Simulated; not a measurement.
# SrHI: the cost of one run

Method: DFT r2SCAN, scalar-relativistic, plane waves, PAW.

3 further runs of the same task are left out: 3 set aside as unsound or not needed.

### Step 1. The starting structure

It takes space group P4/nmm (No. 129, tetragonal). Conventional cell: a = 4.371 Å, b = 4.371 Å, c = 8.450 Å, α = 90.00°, β = 90.00°, γ = 90.00°. Sr (site symmetry 4mm) has 4 H at 2.76 Å and 4 I at 3.20 Å as nearest neighbours. Around H (site symmetry -4m2) lie 4 Sr at 2.76 Å. I (site symmetry 4mm) is surrounded by 4 Sr at 3.20 Å.

Structure file:

```xyz
6
Lattice="4.3710 0.0000 0.0000 0.0000 4.3710 0.0000 0.0000 0.0000 8.4500" Properties=species:S:1:pos:R:3 pbc="T T T"
Sr    0.0000    2.1855    1.6900
Sr    2.1855    0.0000    6.7600
H     0.0000    0.0000    0.0000
H     2.1855    2.1855    0.0000
I     0.0000    2.1855    5.9150
I     2.1855    0.0000    2.5350
```

The structure comes from the Crystallography Open Database.

(A quick probe on a coarse mesh, which set the mesh and smearing, is not shown.)

### Step 3. Coarse relaxation

The input, input.yaml:

```yaml
crystal:
  lattice:
    - [4.371, 0.0, 0.0]
    - [0.0, 4.371, 0.0]
    - [0.0, 0.0, 8.45]
  atoms:
    - { symbol: Sr, position: [0.0, 0.5, 0.2] }
    - { symbol: Sr, position: [0.5, 0.0, 0.8] }
    - { symbol: H, position: [0.0, 0.0, 0.0] }
    - { symbol: H, position: [0.5, 0.5, 0.0] }
    - { symbol: I, position: [0.0, 0.5, 0.7] }
    - { symbol: I, position: [0.5, 0.0, 0.3] }
basis:
  ecutwfc: 500
kpoints:
  mp_grid: { grid: [4, 4, 4] }
hamiltonian:
  xc: r2scan
scf:
  occupations: { method: gaussian, width: 0.1 }
output:
  forces: true
  stress: true
  eigenvalues: true
relax:
  adjacent_minimum: "off"
  f_tol: 0.05
  max_steps: 70
  cell: { stress_tol: 0.5 }
```

Launch:

```console
dft run input.yaml --threads 2 --pin off --max-ram 5120MiB --backend cpu --events-out ev --progress --plain --runs-dir out
```

Q: Estimate wall time and peak memory on 2 threads of Arm Neoverse V2, shared host.

About 22 s, with a peak of 0.73 GiB.
